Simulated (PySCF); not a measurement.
# NEVPT2(3,3)/STO-6G run of GeH3 (SMILES [GeH3])

Aim: the energy change on altering one bond length of GeH3 at NEVPT2(3,3)/STO-6G, from 2 runs. Input form: a Python script.

The calculation is run with PySCF 2.14.0.

12 further runs of the same task are left out: 2 that didn't finish, 10 set aside as unsound or not needed.

## 1. Starting point

GeH3: 4 atoms, total charge 0, spin state doublet. As SMILES, `[GeH3]`. The coordinates come from a PBE0-D4/def2-TZVP relaxation.

Bond lengths: Ge1–H2 1.539 Å, Ge1–H3 1.539 Å, Ge1–H4 1.539 Å. Angles: H2–Ge1–H3 111.1°, H2–Ge1–H4 111.1°, H3–Ge1–H4 111.1°.

## 2. A single-point energy at NEVPT2(3,3)/STO-6G

run.py reads:

```python
import numpy
from pyscf import gto, scf, mp, mcscf, mrpt

system = gto.M(
    atom='''
Ge     0.405535    -0.237917    -0.471298
H      1.993661     0.207114     1.924308
H     -1.668250    -2.222129    -0.000189
H     -0.730946     2.252931    -1.452821
''',
    max_memory=1860,
    unit='bohr',
    spin=1,
    verbose=3,
    basis='sto-6g',
)

mf = scf.ROHF(system)
mf.conv_tol = 1e-10
mf.kernel()
if not mf.converged:
    mf = mf.newton().run(mf.mo_coeff, mf.mo_occ)

pt = mp.MP2(scf.addons.convert_to_uhf(mf)).run()
noons, natorbs = mcscf.addons.make_natural_orbitals(pt)
print('natural occupations', numpy.round(noons[:40], 4))
cas = mcscf.CASSCF(mf, 3, 3)
cas.fix_spin_(ss=0.75)
cas.natorb = True
cas.kernel(natorbs)
e_pt2 = mrpt.NEVPT(cas).kernel()
e_tot = cas.e_tot + e_pt2
print('E = %.10f Eh' % e_tot)
```

On the command line:

```sh
$ OMP_NUM_THREADS=1 python run.py
```

The log of the run:

```text
converged SCF energy = -2065.97521677688
E(UMP2) = -2066.01042841683  E_corr = -0.0352116399539399
E(SCS-UMP2) = -2066.01659890073  E_corr = -0.0413821238508361
natural occupations [2.     2.     2.     2.     2.     2.     2.     2.     1.9999 1.9999
 1.9999 1.9998 1.9996 1.9996 1.9928 1.9872 1.9872 1.0001 0.0131 0.0105
 0.0105]
CASSCF energy = -2065.99123606798
CASCI E = -2065.99123606798  E(CI) = -2.36137100761562  S^2 = 0.7500000
Sr    (-1)',   E = -0.00008804105081
Si    (+1)',   E = -0.00013788641903
Sijrs (0)  ,   E = -0.01706401948819
Sijr  (+1) ,   E = -0.00290380282335
Srsi  (-1) ,   E = -0.00213791127837
Srs   (-2) ,   E = -0.00039616724722
Sij   (+2) ,   E = -0.00055774085284
Sir   (0)' ,   E = -0.00174462026695
Nevpt2 Energy = -0.025030189426754
E = -2066.0162662574 Eh
```

Wall time 1.1 s (1 thread of Arm Neoverse V2, shared host); peak memory 0.12 GiB.

## 3. The distorted shape, same level

run.py reads:

```python
import numpy
from pyscf import gto, scf, mp, mcscf, mrpt

mol = gto.M(
    atom=[
    ('Ge', (0.046524, -0.172999, -0.502934)),
    ('H', (1.055000, 0.109600, 1.018300)),
    ('H', (-1.050876, -1.222999, -0.253634)),
    ('H', (-0.554876, 1.145101, -1.022334)),
],
    basis='sto-6g',
    max_memory=1860,
    spin=1,
    charge=0,
    verbose=4,
)

mf = mol.ROHF()
mf.conv_tol = 1e-10
mf.kernel()
if not mf.converged:
    mf = mf.newton().run(mf.mo_coeff, mf.mo_occ)

pt = mp.MP2(scf.addons.convert_to_uhf(mf)).run()
noons, natorbs = mcscf.addons.make_natural_orbitals(pt)
print('natural occupations', numpy.round(noons[:40], 4))
cas = mcscf.CASSCF(mf, 3, 3)
cas.fix_spin_(ss=0.75)
cas.natorb = True
cas.kernel(natorbs)
e_pt2 = mrpt.NEVPT(cas).kernel()
e_final = cas.e_tot + e_pt2
print(f'total energy: {e_final:.8f} hartree')
```

On the command line:

```sh
$ OMP_NUM_THREADS=1 python run.py
```

The log of the run:

```text
PySCF version 2.14.0

[INPUT] num. atoms = 4
[INPUT] num. electrons = 35
[INPUT] charge = 0
[INPUT] spin (= nelec alpha-beta = 2S) = 1
[INPUT] symmetry False subgroup None
[INPUT] Mole.unit = angstrom
[INPUT] Symbol           X                Y                Z      unit          X                Y                Z       unit  Magmom
[INPUT]  1 Ge     0.046524000000  -0.172999000000  -0.502934000000 AA    0.087917618219  -0.326920729824  -0.950407518732 Bohr   0.0
[INPUT]  2 H      1.055000000000   0.109600000000   1.018300000000 AA    1.993661061416   0.207113983252   1.924308112645 Bohr   0.0
[INPUT]  3 H     -1.050876000000  -1.222999000000  -0.253634000000 AA   -1.985867830878  -2.311133160617  -0.479298795878 Bohr   0.0
[INPUT]  4 H     -0.554876000000   1.145101000000  -1.022334000000 AA   -1.048563673094   2.163927274966  -1.931931267831 Bohr   0.0

[... 42 lines left out ...]
converged SCF energy = -2065.93034993394
[... 33 lines left out ...]
sorting_mo_energy = False
[... 22 lines left out ...]
1-step CASSCF converged in   4 macro ( 33 JK   9 micro) steps
[... 2 lines left out ...]
Natural orbital (expansion on meta-Lowdin AOs) in CAS space
[... 9 lines left out ...]
CASSCF energy = -2065.95669803764
[... 2 lines left out ...]
******** <class 'pyscf.mrpt.nevpt2.NEVPT'> ********
NEVPT2 (2e+1e, 3o), ncore = 16, nvir = 2
root = 0
Natural occ [1.94085837 1.0001574  0.05898423]
Natural orbital (expansion on meta-Lowdin AOs) in CAS space
               #1        #2        #3
0 Ge 1s          0.00031   0.00030  -0.00020
0 Ge 2s         -0.00143  -0.00276   0.00306
0 Ge 3s          0.00153   0.00276  -0.00410
[... 17 lines of this table left out ...]
3 H 1s           0.11632   0.13066  -0.07296
<CAS-nat-orb|mo-hf>  17     17      -0.95302286
<CAS-nat-orb|mo-hf>  18     18       0.99999343
<CAS-nat-orb|mo-hf>  19     19      -0.99535569
Sr    (-1)',   E = -0.00006140948608
Si    (+1)',   E = -0.00009249611825
Sijrs (0)  ,   E = -0.01687671825765
Sijr  (+1) ,   E = -0.00283558299723
Srsi  (-1) ,   E = -0.00225138022731
Srs   (-2) ,   E = -0.00038874345709
Sij   (+2) ,   E = -0.00047311097188
Sir   (0)' ,   E = -0.00179971067065
Nevpt2 Energy = -0.024779152186142
total energy: -2065.98147719 hartree
```

Wall time 0.94 s (1 thread of Arm Neoverse V2, shared host); peak memory 0.12 GiB.

## 4. What came out

Level: NEVPT2(3,3)/STO-6G.

```
                                                          quantity           value
                                         first shape: total energy  -2066.01627 Eh
                 first shape: dipole moment (Hartree–Fock density)          0.49 D
                                     distorted shape: total energy  -2065.98148 Eh
             distorted shape: dipole moment (Hartree–Fock density)          0.56 D
energy change with the Ge1–H2 bond stretched from 1.539 to 1.847 Å        0.947 eV
```

With the Ge1–H2 bond stretched from 1.539 to 1.847 Å the energy rises by 0.95 eV (21.8 kcal/mol). The first shape isn't relaxed at this level, so the change isn't measured from a minimum. The minimal basis adds a large error of its own. Mulliken charges (distorted shape) of the mean-field density run from -0.14 on H3 to +0.40 on Ge1; they depend strongly on the basis.
